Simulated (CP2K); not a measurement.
# GFN2-xTB run of C2H4GeO2 (SMILES O=C[C](=O)[GeH3])

Aim: the vertical ionisation energy of C2H4GeO2 at GFN2-xTB, from 2 runs. 

Program for the calculation: CP2K 2026.2.

2 further runs of the same task are left out: 1 that didn't finish, 1 set aside as unsound or not needed.

## (1) The system as given

C2H4GeO2 has 9 atoms, charge 0, and is taken as a singlet. SMILES: `O=C[C](=O)[GeH3]`. Geometry: a GFN2-xTB relaxation, a rough one for these elements and not checked as a minimum. This is one conformer, not always the lowest.

Bond lengths: O1–C2 1.199 Å, C2–C3 1.515 Å, C3–O4 1.201 Å, C3–Ge5 1.999 Å, C2–H6 1.102 Å, Ge5–H7 1.490 Å, Ge5–H8 1.491 Å, Ge5–H9 1.489 Å. Some angles: O1–C2–C3 118.4°, C2–C3–O4 123.4°, C2–C3–Ge5 109.3°, O4–C3–Ge5 127.3°, O1–C2–H6 123.4°, C3–C2–H6 118.2°, C3–Ge5–H7 110.0°, C3–Ge5–H8 108.0°, C3–Ge5–H9 110.2°, H7–Ge5–H8 109.8°.

## (2) Energy and forces at GFN2-xTB

The input, calc.inp:

```
&GLOBAL
    PROJECT calc
    RUN_TYPE ENERGY_FORCE
    PRINT_LEVEL MEDIUM
&END GLOBAL
&FORCE_EVAL
    METHOD Quickstep
    &DFT
        &QS
            METHOD XTB
            EPS_DEFAULT 1.0E-10
            &XTB
                GFN_TYPE TBLITE
                &TBLITE
                    METHOD GFN2
                &END TBLITE
                CHECK_ATOMIC_CHARGES F
            &END XTB
        &END QS
        &POISSON
            PERIODIC NONE
            POISSON_SOLVER ANALYTIC
        &END POISSON
        &SCF
            SCF_GUESS ATOMIC
            EPS_SCF 1.0E-07
            MAX_SCF 150
            ADDED_MOS 8
            &DIAGONALIZATION
                ALGORITHM STANDARD
            &END DIAGONALIZATION
            &MIXING
                METHOD DIRECT_P_MIXING
                ALPHA 0.4
            &END MIXING
            &SMEAR ON
                METHOD FERMI_DIRAC
                ELECTRONIC_TEMPERATURE [K] 300
            &END SMEAR
        &END SCF
        &PRINT
            &MOMENTS
                PERIODIC F
                REFERENCE COM
                MAX_MOMENT 1
            &END MOMENTS
            &MO ON
                ENERGIES T
                OCCUPATION_NUMBERS T
                NDIGITS 6
                &EACH
                    QS_SCF 0
                &END EACH
                ADD_LAST NUMERIC
            &END MO
            &HIRSHFELD OFF
            &END HIRSHFELD
        &END PRINT
    &END DFT
    &SUBSYS
        &CELL
            ABC 20.6 19.2 19.7
            PERIODIC NONE
        &END CELL
        &COORD
            O      1.739440    -0.031640     0.743720
            C      1.458440     0.573100    -0.253290
            C      0.037410     0.487270    -0.771770
            O     -0.322190     0.991750    -1.800810
            Ge    -1.063080    -0.601160     0.492690
            H      2.180710     1.189440    -0.812440
            H     -0.535220    -1.992990     0.560290
            H     -2.465900    -0.617290    -0.012750
            H     -1.029610     0.001520     1.854350
        &END COORD
        &TOPOLOGY
            &CENTER_COORDINATES
            &END CENTER_COORDINATES
        &END TOPOLOGY
    &END SUBSYS
    &PRINT
        &FORCES ON
        &END FORCES
    &END PRINT
&END FORCE_EVAL
```

Command:

```sh
$ OMP_NUM_THREADS=1 cp2k.psmp -i calc.inp -o calc.out
```

Output:

```text
CP2K| version string:                                       CP2K version 2026.2
[...]
 GLOBAL| Method name                                                        CP2K
[...]
 GLOBAL| Run type                                                   ENERGY_FORCE
[...]
                             - Atoms:                                          9
[...]
                             - Spherical basis functions:                     29
[...]
 Number of electrons:                                                         28
[...]
  *** SCF run converged in    16 steps ***
[...]
  Fermi energy:                                                -0.37643585731922
[...]
 TB_DIPOLE| Moment [Debye]         -0.27304339      -0.50639531       0.89468292
 TB_DIPOLE| Derivative [a.u.]       0.00000000       0.00000000       0.00000000
[...]
 ENERGY| Total FORCE_EVAL ( QS ) energy [hartree]            -16.305584279896010
 FORCES| Atomic forces [hartree/bohr]
 FORCES|   Atom     x               y               z               |f|
 FORCES|      1  9.15811420E-05 -5.27928128E-05  3.31676022E-04   3.48113732E-04
 FORCES|      2 -1.51750903E-04 -1.73315619E-05 -1.81938676E-04   2.37550840E-04
 FORCES|      3  6.15204116E-05 -3.66179680E-05 -2.08868425E-04   2.20797770E-04
 FORCES|      4 -1.41698854E-05  9.88740031E-05  2.00125928E-04   2.23667702E-04
 FORCES|      5  3.22259748E-04 -4.41720655E-05  2.67189058E-04   4.20942406E-04
 FORCES|      6  4.76502087E-05  1.37570124E-05 -1.33894615E-04   1.42785034E-04
 FORCES|      7 -1.97808071E-04  2.67724182E-04 -5.48898537E-05   3.37367999E-04
 FORCES|      8 -2.23736772E-04 -2.10176851E-04 -2.07237096E-04   3.70377734E-04
 FORCES|      9  6.44541209E-05 -1.92639376E-05 -1.21623412E-05   6.83619451E-05
 FORCES| Sum    -3.18619913E-17 -2.25995167E-16 -9.86081876E-17
 FORCES| Total atomic force                                       2.48621352E-16
[...]
```

Wall time 0.28 s (1 thread of Arm Neoverse V1, shared host).

## (3) The doublet cation, same level

The input, mol.inp:

```
&FORCE_EVAL
  METHOD QS
  &DFT
    CHARGE 1
    MULTIPLICITY 2
    UKS T
    &QS
      METHOD XTB
      EPS_DEFAULT 1.0E-10
      &XTB
        GFN_TYPE TBLITE
        &TBLITE
          METHOD GFN2
        &END TBLITE
        CHECK_ATOMIC_CHARGES F
      &END XTB
    &END QS
    ! no periodic images
    &POISSON
      PERIODIC NONE
      POISSON_SOLVER ANALYTIC
    &END POISSON
    ! SCF settings
    &SCF
      SCF_GUESS ATOMIC
      EPS_SCF 1.0E-07
      MAX_SCF 150
      ADDED_MOS 8
      &DIAGONALIZATION
        ALGORITHM STANDARD
      &END DIAGONALIZATION
      &MIXING
        METHOD DIRECT_P_MIXING
        ALPHA 0.4
      &END MIXING
      &SMEAR ON
        METHOD FERMI_DIRAC
        ELECTRONIC_TEMPERATURE [K] 300
      &END SMEAR
    &END SCF
    ! extra output
    &PRINT
      &MOMENTS
        PERIODIC F
        REFERENCE COM
        MAX_MOMENT 1
      &END MOMENTS
      &MO ON
        ENERGIES T
        OCCUPATION_NUMBERS T
        NDIGITS 6
        &EACH
          QS_SCF 0
        &END EACH
        ADD_LAST NUMERIC
      &END MO
      &HIRSHFELD OFF
      &END HIRSHFELD
    &END PRINT
  &END DFT
  &SUBSYS
    ! vacuum box
    &CELL
      ABC [angstrom] 20.6 19.2 19.7
      PERIODIC NONE
    &END CELL
    &COORD
      O      1.739440    -0.031640     0.743720
      C      1.458440     0.573100    -0.253290
      C      0.037410     0.487270    -0.771770
      O     -0.322190     0.991750    -1.800810
      Ge    -1.063080    -0.601160     0.492690
      H      2.180710     1.189440    -0.812440
      H     -0.535220    -1.992990     0.560290
      H     -2.465900    -0.617290    -0.012750
      H     -1.029610     0.001520     1.854350
    &END COORD
    &TOPOLOGY
      &CENTER_COORDINATES
      &END CENTER_COORDINATES
    &END TOPOLOGY
  &END SUBSYS
  ! extra output
  &PRINT
    &FORCES ON
    &END FORCES
  &END PRINT
&END FORCE_EVAL

&GLOBAL
  PROJECT_NAME mol
  RUN_TYPE ENERGY_FORCE
  PRINT_LEVEL MEDIUM
&END GLOBAL
```

Command:

```sh
$ OMP_NUM_THREADS=1 cp2k.psmp mol.inp > mol.out
```

Output:

```text
CP2K| version string:                                       CP2K version 2026.2
[...]
 GLOBAL| Method name                                                        CP2K
[...]
 GLOBAL| Run type                                                   ENERGY_FORCE
[...]
                             - Atoms:                                          9
[...]
                             - Spherical basis functions:                     29
[...]
 Number of electrons:                                                         14
[...]
  *** SCF run converged in    21 steps ***
[...]
  Fermi energy:                                                -0.63378580823446
[...]
 TB_DIPOLE| Moment [Debye]          1.44638993       0.58995136      -0.10510988
 TB_DIPOLE| Derivative [a.u.]       0.00000000       0.00000000       0.00000000
[...]
 ENERGY| Total FORCE_EVAL ( QS ) energy [hartree]            -15.789998200390585
 FORCES| Atomic forces [hartree/bohr]
 FORCES|   Atom     x               y               z               |f|
 FORCES|      1 -4.48964716E-03  1.74315654E-02 -2.74076770E-02   3.27901992E-02
 FORCES|      2  2.21360375E-02 -2.59732612E-02  4.86831591E-02   5.94530439E-02
 FORCES|      3 -1.47910632E-02  3.92114144E-02 -7.27486388E-02   8.39563876E-02
 FORCES|      4  8.71522842E-03 -2.64884902E-02  4.92315713E-02   5.65804112E-02
 FORCES|      5 -2.07539086E-02 -1.50581565E-02  1.62836586E-02   3.03748307E-02
 FORCES|      6 -3.76529281E-03  1.64539417E-03 -4.20674725E-03   5.88060153E-03
 FORCES|      7  7.98318042E-03 -1.02316515E-03 -4.46226758E-03   9.20270984E-03
 FORCES|      8 -9.86740492E-04  3.52121768E-03 -6.23258584E-03   7.22618551E-03
 FORCES|      9  5.95220599E-03  6.73348140E-03  8.59527402E-04   9.02814018E-03
 FORCES| Sum     3.72965547E-17  2.00360561E-16 -3.28513258E-16
 FORCES| Total atomic force                                       3.86595846E-16
[...]
```

Wall time 0.32 s (1 thread of Arm Neoverse V1, shared host).

## (4) What came out

Level: GFN2-xTB.

| quantity | value |
| --- | --- |
| singlet C2H4GeO2: total energy | -16.30558 Eh |
| singlet C2H4GeO2: dipole moment (from atomic charges alone) | 1.06 D |
| singlet C2H4GeO2: HOMO energy | -10.92 eV |
| singlet C2H4GeO2: LUMO energy | -9.57 eV |
| singlet C2H4GeO2: HOMO–LUMO gap | 1.36 eV |
| singlet C2H4GeO2: largest force on an atom | 0.022 eV/Å |
| doublet cation: total energy | -15.79000 Eh |
| doublet cation: HOMO energy (highest over α and β) | -17.37 eV |
| doublet cation: LUMO energy (lowest over α and β) | -17.12 eV |
| doublet cation: largest force on an atom | 4.317 eV/Å |
| vertical ionisation energy (to the doublet cation) | 14.030 eV |

In words: Removing an electron at fixed nuclei costs 14.03 eV (1354 kJ/mol). xTB total energies overstate such differences by several eV unless an empirical shift is taken off; none is applied here. The dipole (singlet C2H4GeO2) comes from point charges on the atoms alone, without atomic dipoles, so it is partial.
